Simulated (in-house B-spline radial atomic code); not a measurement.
**Rh⁹⁺: ionisation energy by several methods**

An exercise on one series of results from a longer session: the logs are not shown, and one member is left open.

The numbers are computed with in-house B-spline radial atomic code version 1 (non-relativistic, several functionals, spin-polarised; spherical all-electron atom at the radial basis limit), except any that are marked as measured or tabulated.

### Starting point

- element: rhodium (Z = 45)
- charge: +9
- electrons: 36
- configuration: [Ar] 3d10 4s2 4p6
- nucleus: point

The outer shells:

[Ar] 3d10 4s2 4p6
```
[Ar] core
3d [↑↓][↑↓][↑↓][↑↓][↑↓]
4s [↑↓]
4p [↑↓][↑↓][↑↓]
```

Where spins are not typed, each open shell is filled with up spins first.

The first run:

Input settings:

```ini
Z = 45
electrons = 36.0
configuration = [Ar] 3d10 4s2 4p6
hamiltonian = nr
method = b88,p86
spin_polarised = True
```

Steps of the session up to this table: BP86, a GGA; PW91, a GGA; SCAN, a meta-GGA; PBE, a GGA; AM05, a GGA; exchange-only LDA.

One table of the session follows, with a row left open; its other results are not shown here.

```
           method  ΔSCF (eV)
exchange-only LDA     205.61
             BP86     207.65
             PW91          ?
              PBE     207.50
             AM05     207.51
             SCAN     208.35
```

Q: Estimate the row for PW91 from the others.

As computed: ΔSCF (eV): 207.63. In the column «ΔSCF (eV)» it lies between AM05 (207.51) and BP86 (207.65).

**Reading.** The tabulated ionisation energy is 207.51 ± 0.05 eV (semi-empirical; NIST Atomic Spectra Database). AM05 comes nearest (+0.00 eV) and exchange-only LDA is farthest (-1.90 eV, 0.91 %). These runs lack relativity altogether, which can outweigh the gaps between the methods, so the nearest may be so by luck. PBE is off by -0.01 eV. These runs leave out relativity, which matters at this nuclear charge. Open shells are averaged (over orientations, and over spins where the run is restricted), while tables refer to the lowest levels. For the semilocal functionals minus the highest level recovers only 95 % of their own ΔSCF value, a mark of self-interaction.

Members of this set that are not shown: 12 used exact exchange with fractional occupations of an open shell, which is unsound here.

Caveats from the session: Meta-GGA runs start from a PBE run whose iterations are not counted.

Timing: 6 timed runs behind this took 0.12 to 0.27 s of wall time each (median 0.15 s), on one thread (processor not recorded).
